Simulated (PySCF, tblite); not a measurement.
# C5H9BrSi2: geometry, infrared bands and NMR shifts

Aim: predict the infrared bands and NMR shifts of C5H9BrSi2 (`C#C[C@@H]1C[Si@](C)(Br)[SiH2]1`).

Programs: tblite 0.8.0 and PySCF 2.14.0, with density-fitted response routines of our own. Each step states its level of theory. These are calculated values for one molecule in the gas phase, unless marked as measured. Atoms count from 0, in the outputs and in this text.

## Step 1: The molecule as given

17 atoms, charge 0, multiplicity 1; geometry from: force field or distance geometry start.

Bonds of the start (Å): C0–C1 1.19, C1–C2 1.46, C2–C3 1.57, C3–Si4 1.91, Si4–C5 1.82, Si4–Br6 2.18, Si4–Si7 2.21, Si7–C2 1.95, C0–H8 1.07, C2–H9 1.10, C3–H10 1.09, C3–H11 1.11, C5–H12 1.09, C5–H13 1.10, C5–H14 1.09, Si7–H15 1.49, Si7–H16 1.49.

## Step 2: Optimising the geometry with GFN2-xTB

What the job is given:

```
{"job": {"kind": "relax", "xc": "GFN2-xTB", "basis": "xTB"}, "charge": 0, "multiplicity": 1}
C     -3.585900    -0.552500    -0.229800
C     -2.451100    -0.194800    -0.207200
C     -1.053500     0.224400    -0.175200
C     -0.061500    -0.737000    -0.917900
Si     1.440900    -0.341400     0.198300
C      2.340900     1.125500    -0.393000
Br     2.716000    -2.075900     0.543200
Si    -0.239800     0.012600     1.589000
H     -4.608000    -0.865700    -0.257400
H     -0.957800     1.273600    -0.491500
H      0.100000    -0.501200    -1.966600
H     -0.336500    -1.811000    -0.862300
H      1.671300     1.959300    -0.623200
H      3.055600     1.492000     0.359800
H      2.921900     0.919500    -1.292300
H     -0.223600     1.270400     2.389300
H     -0.735900    -1.185700     2.326800
```

Launch:

```
$ OMP_NUM_THREADS=1 python probes_run.py task.json out
```

One launch serves the whole session: the jobs run in the order shown.

Log:

```text
step      E/eV     max force
  0    -619.02040    2.208
  1    -619.11119    4.342
  2    -619.23830    1.093
  3    -619.28679    0.556
  4    -619.33360    0.336
  5    -619.35522    0.331
  6    -619.37377    0.264
  7    -619.38901    0.258
  8    -619.40256    0.219
  9    -619.41243    0.255
 10    -619.42044    0.232
 11    -619.42770    0.181
 12    -619.43429    0.179
 13    -619.43920    0.170
 14    -619.44280    0.133
 15    -619.44609    0.138
 16    -619.44949    0.145
 17    -619.45251    0.129
 18    -619.45490    0.144
 19    -619.45722    0.153
 20    -619.45997    0.171
 21    -619.46309    0.141
 22    -619.46602    0.126
 23    -619.46826    0.112
 24    -619.46996    0.101
 25    -619.47160    0.095
 26    -619.47313    0.094
 27    -619.47420    0.091
 28    -619.47494    0.078
 29    -619.47559    0.083
 30    -619.47632    0.068
 31    -619.47718    0.112
 32    -619.47815    0.122
 33    -619.47919    0.096
 34    -619.48020    0.070
 35    -619.48115    0.067
 36    -619.48216    0.073
 37    -619.48348    0.096
 38    -619.48540    0.123
 39    -619.48788    0.143
 40    -619.49044    0.123
 41    -619.49265    0.105
 42    -619.49436    0.112
 43    -619.49575    0.093
 44    -619.49678    0.056
 45    -619.49748    0.050
 46    -619.49808    0.064
 47    -619.49871    0.074
 48    -619.49932    0.057
 49    -619.49986    0.057
 50    -619.50034    0.053
 51    -619.50086    0.061
 52    -619.50154    0.084
 53    -619.50240    0.089
 54    -619.50323    0.067
 55    -619.50396    0.112
 56    -619.50462    0.101
 57    -619.50545    0.089
 58    -619.50654    0.100
 59    -619.50788    0.096
 60    -619.50906    0.082
 61    -619.50999    0.067
 62    -619.51070    0.069
 63    -619.51141    0.081
 64    -619.51225    0.091
 65    -619.51315    0.082
 66    -619.51386    0.056
 67    -619.51432    0.049
 68    -619.51471    0.058
 69    -619.51516    0.071
 70    -619.51569    0.055
 71    -619.51614    0.037
 72    -619.51642    0.044
 73    -619.51671    0.047
 74    -619.51701    0.050
 75    -619.51728    0.054
 76    -619.51745    0.022
 77    -619.51754    0.035
 78    -619.51761    0.024
 79    -619.51769    0.021
 80    -619.51781    0.026
 81    -619.51790    0.026
 82    -619.51798    0.036
 83    -619.51808    0.042
 84    -619.51822    0.040
 85    -619.51834    0.024
 86    -619.51844    0.022
 87    -619.51854    0.026
 88    -619.51867    0.035
 89    -619.51883    0.035
 90    -619.51899    0.031
 91    -619.51910    0.023
 92    -619.51916    0.019
 93    -619.51922    0.021
 94    -619.51931    0.026
 95    -619.51939    0.023
 96    -619.51946    0.025
 97    -619.51952    0.021
 98    -619.51961    0.031
 99    -619.51974    0.041
100    -619.51990    0.036
101    -619.52001    0.019
102    -619.52006    0.012
103    -619.52008    0.010
104    -619.52010    0.011
105    -619.52012    0.009
```

Relaxation path: (not every step is listed)

| step | energy from step 0 (eV) | largest force (eV/Å) |
| --- | --- | --- |
| 0 | 0.0000 | 2.2084 |
| 1 | -0.0908 | 4.3418 |
| 2 | -0.2179 | 1.0925 |
| 3 | -0.2664 | 0.5564 |
| 4 | -0.3132 | 0.3361 |
| 5 | -0.3348 | 0.3313 |
| 6 | -0.3534 | 0.2636 |
| 7 | -0.3686 | 0.2581 |
| 8 | -0.3822 | 0.2193 |
| 17 | -0.4321 | 0.1293 |
| 26 | -0.4527 | 0.0935 |
| 35 | -0.4607 | 0.0666 |
| 44 | -0.4764 | 0.0559 |
| 53 | -0.4820 | 0.0887 |
| 62 | -0.4903 | 0.0694 |
| 71 | -0.4957 | 0.0369 |
| 80 | -0.4974 | 0.0265 |
| 89 | -0.4984 | 0.0354 |
| 98 | -0.4992 | 0.0310 |
| 100 | -0.4995 | 0.0359 |
| 101 | -0.4996 | 0.0194 |
| 102 | -0.4997 | 0.0121 |
| 103 | -0.4997 | 0.0099 |
| 104 | -0.4997 | 0.0115 |
| 105 | -0.4997 | 0.0085 |

Distances of close pairs at the start and the end, largest changes first:

| bond | before (Å) | after (Å) | change (Å) |
| --- | --- | --- | --- |
| Si4–Si7 | 2.210 | 2.333 | +0.123 |
| Si4–Br6 | 2.180 | 2.269 | +0.089 |
| Si4–C5 | 1.820 | 1.902 | +0.082 |
| Si7–H16 | 1.492 | 1.462 | -0.030 |
| Si7–H15 | 1.491 | 1.466 | -0.025 |
| C1–C2 | 1.459 | 1.436 | -0.023 |
| C0–H8 | 1.069 | 1.049 | -0.021 |
| C3–H11 | 1.110 | 1.091 | -0.019 |

The end geometry stands in the next job.

## Step 3: Harmonic vibrations with GFN2-xTB

What the job is given:

```
{"job": {"kind": "ir", "xc": "GFN2-xTB", "basis": "xTB"}, "charge": 0, "multiplicity": 1}
C     -3.524771    -1.066408    -0.182457
C     -2.501187    -0.444934    -0.143015
C     -1.247369     0.252572    -0.079802
C     -0.158656    -0.377802    -0.993118
Si     1.364750    -0.231277     0.173269
C      2.705320     0.993842    -0.391465
Br     2.452265    -2.215838     0.334248
Si    -0.369584     0.241628     1.660804
H     -4.429970    -1.593906    -0.224449
H     -1.423155     1.290038    -0.385610
H     -0.091811     0.127923    -1.955576
H     -0.410801    -1.417877    -1.205134
H      2.295959     1.990855    -0.522523
H      3.505486     1.053321     0.341249
H      3.147385     0.684499    -1.336044
H     -0.451981     1.532458     2.350872
H     -0.868877    -0.807063     2.548842
```

Log:

```text
mode    cm-1     km/mol
  1      28.7      1.26
  2      73.3      2.27
  3     111.1      4.42
  4     125.4      1.86
  5     129.7      4.75
  6     136.1      7.83
  7     161.2     15.78
  8     201.7      1.45
  9     267.1      6.84
 10     334.1      5.12
 11     371.2      1.88
 12     379.6      6.75
 13     434.9      0.91
 14     462.3     74.51
 15     497.9     31.94
 16     589.9     52.64
 17     606.4    354.08
 18     651.6     16.94
 19     668.7     13.04
 20     690.2     15.12
 21     731.2      4.57
 22     769.8    305.74
 23     784.9     93.88
 24     807.5     58.52
 25     826.7    106.10
 26     960.2     35.17
 27    1048.9     13.16
 28    1077.3     21.92
 29    1149.7     10.75
 30    1209.3      2.51
 31    1265.2      1.50
 32    1365.4     14.23
 33    1470.2      2.11
 34    1475.4      1.68
 35    1480.4      3.97
 36    2218.7    403.13
 37    2260.5    233.78
 38    2279.0     40.56
 39    2907.3     23.68
 40    2979.7     37.37
 41    2996.7     16.27
 42    3018.1     16.98
 43    3034.9     19.32
 44    3041.4     14.88
 45    3399.1      2.32
```

Which atoms move in the most intense modes:

| cm⁻¹ | km/mol | atoms |
| --- | --- | --- |
| 462 | 74.5 | Si4 62 %, Si7 11 % |
| 606 | 354.1 | H15 31 %, H16 28 %, Si7 18 %, H8 13 % |
| 770 | 305.7 | H16 41 %, H15 39 % |
| 785 | 93.9 | Si4 28 %, C5 18 %, C3 13 %, H11 11 % |
| 808 | 58.5 | H14 46 %, H13 19 %, C5 16 %, H12 11 % |
| 827 | 106.1 | H12 31 %, H13 30 %, C5 16 %, Si4 11 % |
| 2219 | 403.1 | H15 96 % |
| 2260 | 233.8 | H16 96 % |

## Step 4: Shielding tensors: PBE0/pcSseg-1

The job, as its differences from that of step 3:

```diff
@@ -1,2 +1,2 @@
-{"job": {"kind": "ir", "xc": "GFN2-xTB", "basis": "xTB"}, "charge": 0, "multiplicity": 1}
+{"job": {"kind": "nmr", "xc": "PBE0", "basis": "pcSseg-1"}, "charge": 0, "multiplicity": 1}
 C     -3.524771    -1.066408    -0.182457
```

Method: GIAO PBE0/pcSseg-1 NMR shielding, non-relativistic, gas phase.

Log:

```text
coarse grid: 68304 points
cycle   1  E = -3347.8909069624  dE = -3.903e-01  |g| = 8.300e-01  |ddm| = 4.101e+00
cycle   2  E = -3347.8893933564  dE =  1.514e-03  |g| = 5.903e-01  |ddm| = 1.171e+00
cycle   3  E = -3347.9598468401  dE = -7.045e-02  |g| = 1.462e-01  |ddm| = 7.214e-01
cycle   4  E = -3347.9654857930  dE = -5.639e-03  |g| = 2.936e-02  |ddm| = 1.748e-01
cycle   5  E = -3347.9656159991  dE = -1.302e-04  |g| = 1.342e-02  |ddm| = 3.334e-02
cycle   6  E = -3347.9656554715  dE = -3.947e-05  |g| = 4.528e-03  |ddm| = 1.344e-02
cycle   7  E = -3347.9656603949  dE = -4.923e-06  |g| = 1.070e-03  |ddm| = 4.557e-03
final grid: 141320 points
cycle   8  E = -3347.9656306586  dE =  4.747e-07  |g| = 1.773e-03  |ddm| = 4.245e-03
cycle   9  E = -3347.9656282142  dE =  2.444e-06  |g| = 3.526e-03  |ddm| = 4.996e-03
cycle  10  E = -3347.9656314636  dE = -3.249e-06  |g| = 4.267e-04  |ddm| = 3.214e-03
cycle  11  E = -3347.9656315088  dE = -4.521e-08  |g| = 3.162e-05  |ddm| = 4.009e-04
cycle  12  E = -3347.9656315091  dE = -2.788e-10  |g| = 7.516e-06  |ddm| = 5.442e-05
converged SCF energy = -3347.9656315091

GIAO shielding tensors (ppm)
atom      isotropic    diamagn.    paramagn.     s11        s22        s33       span
  0 C      111.522     258.032    -146.510     44.346     53.269    236.952    192.606
  1 C       94.518     254.541    -160.023    -13.425     -2.490    299.469    312.894
  2 C      175.954     255.882     -79.928    161.627    176.105    190.128     28.501
  3 C      148.706     254.315    -105.609    118.903    150.084    177.131     58.229
  4 Si     304.522     877.433    -572.912    262.599    297.318    353.648     91.050
  5 C      178.731     253.000     -74.269    166.740    177.358    192.094     25.353
  6 Br    2535.428    3125.026    -589.598   2318.311   2508.196   2779.778    461.467
  7 Si     369.933     879.697    -509.765    303.398    348.845    457.555    154.157
  8 H       29.978      34.201      -4.223     24.908     25.109     39.917     15.009
  9 H       29.195      29.888      -0.693     24.564     28.591     34.429      9.864
 10 H       29.173      31.969      -2.796     24.972     28.535     34.014      9.042
 11 H       29.399      31.866      -2.467     25.345     30.840     32.013      6.668
 12 H       31.251      30.950       0.301     26.203     28.707     38.844     12.641
 13 H       30.907      27.881       3.026     26.356     29.007     37.357     11.001
 14 H       30.692      28.835       1.857     26.509     28.890     36.675     10.166
 15 H       26.769      28.808      -2.039     23.561     24.768     31.976      8.416
 16 H       26.869      28.855      -1.986     24.314     25.398     30.893      6.579
```

It took 52 s on 1 thread of AMD EPYC 7R43, shared host; peak memory 1 GiB.

The references, computed at this level on geometries of the same kind, shield at (ppm): ¹H TMS 31.72, ¹³C TMS 186.9, ²⁹Si TMS 349.2, ⁷⁹Br HBr 2622. Their shielding less the atom's gives the shift. The references are single molecules in the gas phase. Atoms listed in one row are averaged.

| atoms | environment | σ (ppm) | δ (ppm) | δ scaled to CDCl3 |
| --- | --- | --- | --- | --- |
| C1 | alkyne carbon | 94.5 | 92.4 | 88.3 |
| C0 | terminal alkyne carbon | 111.5 | 75.4 | 71.7 |
| C3 | sp3 CH2 bonded to Si | 148.7 | 38.2 | 35.4 |
| C2 | propargylic sp3 CH bonded to Si | 176.0 | 11.0 | 8.8 |
| C5 | methyl carbon bonded to Si | 178.7 | 8.2 | 6.1 |
| H15 | hydrogen on a silicon bonded to C, Si, in a 4-membered ring | 26.77 | 4.95 | – |
| H16 | hydrogen on a silicon bonded to C, Si, in a 4-membered ring | 26.87 | 4.85 | – |
| H10 | hydrogen on an sp3 CH2 bonded to Si | 29.17 | 2.54 | 2.50 |
| H9 | hydrogen on a propargylic sp3 CH bonded to Si | 29.19 | 2.52 | 2.48 |
| H11 | hydrogen on an sp3 CH2 bonded to Si | 29.40 | 2.32 | 2.29 |
| H8 | hydrogen on a terminal alkyne carbon | 29.98 | 1.74 | 1.74 |
| H12, H13, H14 | hydrogen on a methyl carbon bonded to Si | 30.95 | 0.77 | 0.83 |
| Si4 | silicon bonded to 2 C, Br, Si, in a 4-membered ring | 304.5 | 44.6 | – |
| Si7 | silicon bonded to C, Si, 2 H, in a 4-membered ring | 369.9 | -20.8 | – |
| Br6 | bromine bonded to Si | 2535 | 87 | – |

The scaled column applies a straight-line fit of computed shieldings to shifts measured in CDCl3, with any fitted terms for Cl, Br or S neighbours (root-mean-square error 0.16 ppm for H, 1.9 ppm for C).

The run also stored atomic charges by several schemes (e):

| atoms | Mulliken | IAO | Hirshfeld | ESP fit |
| --- | --- | --- | --- | --- |
| C0 | -0.40 | -0.27 | -0.13 | -0.36 |
| C1 | 0.31 | -0.03 | -0.05 | -0.19 |
| C2 | -0.55 | -0.37 | -0.09 | 0.19 |
| C3 | -0.43 | -0.53 | -0.16 | -0.29 |
| Si4 | 0.70 | 0.72 | 0.30 | 0.22 |
| C5 | -0.60 | -0.70 | -0.21 | -0.52 |
| Br6 | -0.39 | -0.28 | -0.14 | -0.18 |
| Si7 | 0.44 | 0.45 | 0.26 | 0.20 |

Mayer bond orders: C0–C1 2.48, C1–C2 1.08, C2–C3 0.98, C3–Si4 0.88, Si4–C5 0.97, Si4–Br6 0.88, Si4–Si7 0.90, Si7–C2 0.82.

Ring of atoms C2, C3, Si4, Si7: NICS(0) -0.1, NICS(1) -1.2, NICS(1)zz 5.0 ppm (means of both faces).

Orbitals, density, ELF and potential are computed afterwards from the orbital file.

Frontier orbitals at PBE0/pcSseg-1, with the share of their density that lies nearest to each atom:

| orbital | energy (eV) | lies on |
| --- | --- | --- |
| HOMO | -7.15 | C0 31 %; C1 19 %; Si7 12 % |
| LUMO | -0.74 | Si4 30 %; Br6 15 %; Si7 15 % |

ELF in a plane through or near 7 of the atoms.

Ten even steps from ' ' (0.00) to '@' (1.00):
```
                                                        
                                                        
                            ..                          
                        ..****::                        
                        ::%%@@++..                      
                      ..--%%%%++--..                    
            ....      ==**::++..::..                    
          ##@@@@::  ::##@@--**..==..  ..--::..          
        ..@@@@@@##++++++%%##==@@%%::==****++::          
          ##@@@@++%%##  ..::::##**##==%%##**##**..      
          ..==##::##%%..::##**##++%%--##::==@@@@**      
          ..**@@@@**++==%%##..##--++**%%--##@@@@%%      
          --@@@@@@++  ::++++--**::  ++##****%%%%--      
            ##@@%%..    ::****++::  ..====::..          
                          ::....                        
                                                        
                                                        
                                                        
                                                        
                                                        
```
The map spans 14.5 Å across and 10.7 Å up, centred on the molecule. Atoms in the plane (x, y in Å): C0 (3.7, -0.4), C1 (2.5, -0.2), C3 (0.2, -1.1), Si7 (0.4, 1.7), H8 (4.7, -0.6), H13 (-3.6, 0.6), H14 (-3.3, -1.1).

log10 of the density (e/Å³) in the same plane.

Ten even steps from ' ' (-4.0) to '@' (1.1):
```
                                                        
                        ..........                      
                      ..::------::..                    
                    ..::--==++====--::..                
                  ..::--==++**++++--::..                
            ......::--==++**##****==--::..              
        ..::--------==++**##@@##**++----::::..          
        ::==++++++++++****##@@##**++========--::..      
      ..--++**####******##########********++==--::      
      ..--++**%%%%########**##########%%####**++--..    
      ..--==**##%%%%################@@%%@@%%##**==::    
        ::==**######****##%%%%########%%%%%%%%**==::    
        ::==++##****++++**##@@##**++**********++--..    
        ..::==++++==--==++**##**++======++====--::      
          ..::----::::--==++++====----------::..        
                      ..::------::..........            
                        ..::::....                      
                                                        
                                                        
                                                        
```
The map spans 14.5 Å across and 10.7 Å up, centred on the molecule. Atoms in the plane (x, y in Å): C0 (3.7, -0.4), C1 (2.5, -0.2), C3 (0.2, -1.1), Si7 (0.4, 1.7), H8 (4.7, -0.6), H13 (-3.6, 0.6), H14 (-3.3, -1.1).

On the surface of density 0.002 e/bohr³ the electrostatic potential runs from -0.85 V near C0 to 1.35 V near H9.

## Step 5: What came out

| quantity | value |
| --- | --- |
| strongest single infrared mode (GFN2-xTB) | 2219 cm⁻¹, 403 km/mol |
| zero-point energy (GFN2-xTB) | 73.6 kcal/mol |
| ¹³C shifts against TMS (PBE0/pcSseg-1) | 92.4, 75.4, 38.2, 11.0, 8.2 ppm |
| ¹H shifts against TMS (PBE0/pcSseg-1, means over atoms taken as alike) | 4.95, 4.85, 2.54, 2.52, 2.32, 1.74, 0.77 ppm |
| ²⁹Si shifts against TMS (PBE0/pcSseg-1) | 44.6, -20.8 ppm |
| ⁷⁹Br shifts against HBr (PBE0/pcSseg-1) | 87 ppm |
| surface potential, least and greatest | -0.85 V and 1.35 V |

**Reading.** The optimisation took 105 steps and gained 0.500 eV; among the close pairs (by a distance rule), Si4–Si7 changed most, from 2.210 to 2.333 Å. No mode is imaginary among the 45: a minimum at this level. The strongest single mode, at 2219 cm⁻¹, moves mainly H15. Unscaled tight-binding wavenumbers are off by several per cent, some by more. Its intensities can rank the bands wrongly. At PBE0/pcSseg-1: Shielding is most anisotropic at Br6 (span 461 ppm, paramagnetic term -590 ppm). At PBE0/pcSseg-1, counted by nearest atom on the grid, the HOMO lies on C0 31 %; C1 19 %, the LUMO on Si4 30 %; Br6 15 %. Spin-orbit coupling is left out, which matters for shieldings and couplings at and beside the heavy atoms.
